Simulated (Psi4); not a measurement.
# USVWN5/def2-TZVPP run of GeH3 (SMILES [GeH3])

Aim: the vertical doublet–quartet gap of GeH3 at USVWN5/def2-TZVPP, from 2 runs. The job is set up through a Python script.

The results are computed with Psi4 1.11.

### Step 1. The molecule

GeH3: 4 atoms, total charge 0, spin state doublet. SMILES: `[GeH3]`. The shape is that of a PBE0-D4/def2-TZVP optimisation.

Bond lengths: Ge1–H2 1.539 Å, Ge1–H3 1.539 Å, Ge1–H4 1.539 Å. Angles: H2–Ge1–H3 111.1°, H2–Ge1–H4 111.1°, H3–Ge1–H4 111.1°.

### Step 2. Energy and forces at USVWN5/def2-TZVPP

File geh3.xyz:

```xyz
4
GeH3
Ge     0.214600    -0.125900    -0.249400
H      1.055000     0.109600     1.018300
H     -0.882800    -1.175900    -0.000100
H     -0.386800     1.192200    -0.768800
```

File calc.py:

```python
import psi4

psi4.set_memory('2200 MB')
psi4.set_num_threads(1)
psi4.set_output_file('psi4.out', False)

with open('geh3.xyz') as f:
    atoms = ''.join(f.readlines()[2:])
m = psi4.geometry('0 2\n' + atoms + 'symmetry c1')

psi4.set_options({
    'basis': 'def2-TZVPP',
    'reference': 'uks',
    'puream': True,
    'e_convergence': 1e-09,
    'd_convergence': 1e-08,
    'scf_type': 'pk',
    'dft_radial_points': 99,
    'dft_spherical_points': 590,
    'maxiter': 100,
})

energy_value, wavefunction = psi4.gradient('scf', dft_functional={"name": "SVWN5", "x_functionals": {"LDA_X": {}}, "c_functionals": {"LDA_C_VWN": {}}}, return_wfn=True)
print('gradient / Eh bohr^-1')
print(energy_value.np.round(6))
print(f'energy = {wavefunction.energy():.10f} Eh')
for k, v in sorted(psi4.core.scalar_variables().items()):
    print(f'{k:45s} {v:18.10f}')
```

Run with:

```
python calc.py
```

psi4.out, cut to the lines that bear on the results:

```text
[...]
  Running in c1 symmetry.
[...]
  Nuclear repulsion =   33.632092845179443
[...]
  Multiplicity = 2
[...]
  Nalpha       = 18
  Nbeta        = 17
[...]
    Number of basis functions: 90
[...]
   @UKS iter   1: -2073.71132006642665   -1.21340e+00   3.63774e-02 DIIS/ADIIS
[...]
   @UKS iter  11: -2075.55837662353770   -9.54969e-11   6.84061e-09 DIIS
[...]
   @S^2 Observed:                7.510108111E-01
[...]
    Orbital Energies [Eh]
    ---------------------
    Alpha Occupied:
       1A   -396.332258     2A    -49.095572     3A    -43.767937
       4A    -43.765894     5A    -43.765894     6A     -5.944459
       7A     -4.181281     8A     -4.176478     9A     -4.176478
      10A     -1.105015    11A     -1.104241    12A     -1.104241
      13A     -1.100690    14A     -1.100690    15A     -0.510527
      16A     -0.316781    17A     -0.316779    18A     -0.191762
    Alpha Virtual:
      19A     -0.007059    20A      0.013398    21A      0.013400
      22A      0.115666    23A      0.135265    24A      0.135265
      25A      0.167966    26A      0.167966    27A      0.250577
[...]
  @UKS Final Energy: -2075.55837662353770
   => Energetics <=
    Nuclear Repulsion Energy =             33.6320928451794430
    One-Electron Energy =               -2962.5866263991201777
    Two-Electron Energy =                 930.2379247837596949
    DFT Exchange-Correlation Energy =     -76.8417678533571546
    Empirical Dispersion Energy =           0.0000000000000000
    VV10 Nonlocal Energy =                  0.0000000000000000
    Total Energy =                      -2075.5583766235376970
  UHF NO Occupations:
  HONO-2 :   16  A 1.9998648
  HONO-1 :   17  A 1.9997827
[...]
 Multipole Moments:
 ------------------------------------------------------------------------------------
     Multipole            Electronic (a.u.)      Nuclear  (a.u.)        Total (a.u.)
 ------------------------------------------------------------------------------------
 L = 1.  Multiply by 2.5417464519 to convert [e a0] to [Debye]
 Dipole X            :          0.8768037           -0.8784999           -0.0016962
 Dipole Y            :         -0.5143816            0.5153921            0.0010105
 Dipole Z            :         -1.0189712            1.0209594            0.0019882
 Magnitude           :                                                    0.0028020
[...]
  -Total Gradient:
     Atom            X                  Y                   Z
    ------   -----------------  -----------------  -----------------
       1        0.000178113791    -0.000092761038    -0.000194345034
       2       -0.000517201009     0.000005371305    -0.000318939141
       3        0.000266992341     0.000521741126     0.000100879860
       4        0.000072309813    -0.000434344663     0.000412247898
[...]
```

The script printed:

```text
gradient / Eh bohr^-1
[[ 1.78e-04 -9.30e-05 -1.94e-04]
 [-5.17e-04  5.00e-06 -3.19e-04]
 [ 2.67e-04  5.22e-04  1.01e-04]
 [ 7.20e-05 -4.34e-04  4.12e-04]]
energy = -2075.5583766235 Eh
CURRENT ENERGY                                  -2075.5583766235
CURRENT REFERENCE ENERGY                        -2075.5583766235
DD SOLVATION ENERGY                                 0.0000000000
DFT FUNCTIONAL TOTAL ENERGY                     -2075.5583766235
DFT TOTAL ENERGY                                -2075.5583766235
DFT VV10 ENERGY                                     0.0000000000
DFT XC ENERGY                                     -76.8417678534
GRID ELECTRONS ALPHA                               17.9999999738
GRID ELECTRONS BETA                                16.9999999908
GRID ELECTRONS TOTAL                               34.9999999646
NUCLEAR REPULSION ENERGY                           33.6320928452
ONE-ELECTRON ENERGY                             -2962.5866263991
PCM POLARIZATION ENERGY                             0.0000000000
PE ENERGY                                           0.0000000000
SCF ITERATION ENERGY                            -2075.5583766235
SCF ITERATIONS                                     11.0000000000
SCF TOTAL ENERGY                                -2075.5583766235
TWO-ELECTRON ENERGY                               930.2379247838
XC GRID RADIAL POINTS                              99.0000000000
XC GRID SPHERICAL POINTS                          590.0000000000
XC GRID TOTAL POINTS                           222755.0000000000
```

Wall time 9.9 s (1 thread of Intel Xeon 6975P-C (Granite Rapids), shared host); peak memory 0.51 GiB.

### Step 3. The quartet

geh3.xyz is that of step 2.

File job.py:

```python
import psi4

psi4.set_memory(2200000000)
psi4.set_num_threads(1)
psi4.core.set_output_file('geh3.out', False)

with open('geh3.xyz') as f:
    atoms = ''.join(f.readlines()[2:])
mol = psi4.geometry('0 4\n' + atoms + 'symmetry c1\nno_reorient\nno_com')

options = {'basis': 'def2-TZVPP', 'reference': 'uks', 'puream': True, 'e_convergence': 1e-09, 'd_convergence': 1e-08, 'scf_type': 'pk', 'dft_radial_points': 99, 'dft_spherical_points': 590, 'maxiter': 100}
psi4.set_options(options)

e, wfn = psi4.gradient('scf', dft_functional={"name": "SVWN5", "x_functionals": {"LDA_X": {}}, "c_functionals": {"LDA_C_VWN": {}}}, molecule=mol, return_wfn=True)
print('gradient / Eh bohr^-1')
print(e.np.round(6))
print(f'energy = {wfn.energy():.10f} Eh')
```

Run with:

```
python job.py
```

geh3.out, cut to the lines that bear on the results:

```text
[...]
  Running in c1 symmetry.
[...]
  Nuclear repulsion =   33.632092845179443
[...]
  Multiplicity = 4
[...]
  Nalpha       = 19
  Nbeta        = 16
[...]
    Number of basis functions: 90
[...]
   @UKS iter   1: -2073.54906035866452   -1.05114e+00   3.57378e-02 DIIS/ADIIS
[...]
   @UKS iter  27: -2075.27328970351027   -3.04681e-11   8.11703e-09 DIIS
[...]
   @S^2 Observed:                3.751713786E+00
[...]
  @UKS Final Energy: -2075.27328970351027
   => Energetics <=
    Nuclear Repulsion Energy =             33.6320928451794430
    One-Electron Energy =               -2961.1247227128783379
    Two-Electron Energy =                 929.0349040970426131
    DFT Exchange-Correlation Energy =     -76.8155639328541469
    Empirical Dispersion Energy =           0.0000000000000000
    VV10 Nonlocal Energy =                  0.0000000000000000
    Total Energy =                      -2075.2732897035102724
  UHF NO Occupations:
  HONO-2 :   17  A 1.0000000
  HONO-1 :   18  A 1.0000000
[...]
 Multipole Moments:
 ------------------------------------------------------------------------------------
     Multipole            Electronic (a.u.)      Nuclear  (a.u.)        Total (a.u.)
 ------------------------------------------------------------------------------------
 L = 1.  Multiply by 2.5417464519 to convert [e a0] to [Debye]
 Dipole X            :        -12.6291649           12.5715920           -0.0575729
 Dipole Y            :          7.2591801           -7.3754121           -0.1162320
 Dipole Z            :         14.5862687          -14.6102286           -0.0239598
 Magnitude           :                                                    0.1319038
[...]
  -Total Gradient:
     Atom            X                  Y                   Z
    ------   -----------------  -----------------  -----------------
       1       -0.069350554648    -0.071866992632     0.012412022222
       2       -0.023628399728     0.003399836757    -0.019285033728
       3        0.084295808747     0.089335994983    -0.013894308762
       4        0.008683335173    -0.020868843917     0.020767165599
[...]
```

Standard output:

```text
gradient / Eh bohr^-1
[[-0.069351 -0.071867  0.012412]
 [-0.023628  0.0034   -0.019285]
 [ 0.084296  0.089336 -0.013894]
 [ 0.008683 -0.020869  0.020767]]
energy = -2075.2732897035 Eh
```

Run time: 16 s. Hardware: 1 thread of Intel Xeon 6975P-C (Granite Rapids), shared host; peak memory 0.5 GiB.

### Step 4. Summary of results

Level: USVWN5/def2-TZVPP.

```
                                        quantity           value
                           doublet: total energy  -2075.55838 Eh
                          doublet: dipole moment          0.01 D
     doublet: HOMO energy (highest over α and β)        -5.22 eV
      doublet: LUMO energy (lowest over α and β)        -4.10 eV
                                   doublet: ⟨S²⟩           0.751
               doublet: largest force on an atom      0.031 eV/Å
                           quartet: total energy  -2075.27329 Eh
                          quartet: dipole moment          0.34 D
     quartet: HOMO energy (highest over α and β)        -1.44 eV
                                   quartet: ⟨S²⟩           3.752
               quartet: largest force on an atom      6.356 eV/Å
vertical energy of the quartet above the doublet        7.758 eV
```

What this shows: At this shape the quartet lies 7.76 eV (179 kcal/mol) above the doublet.
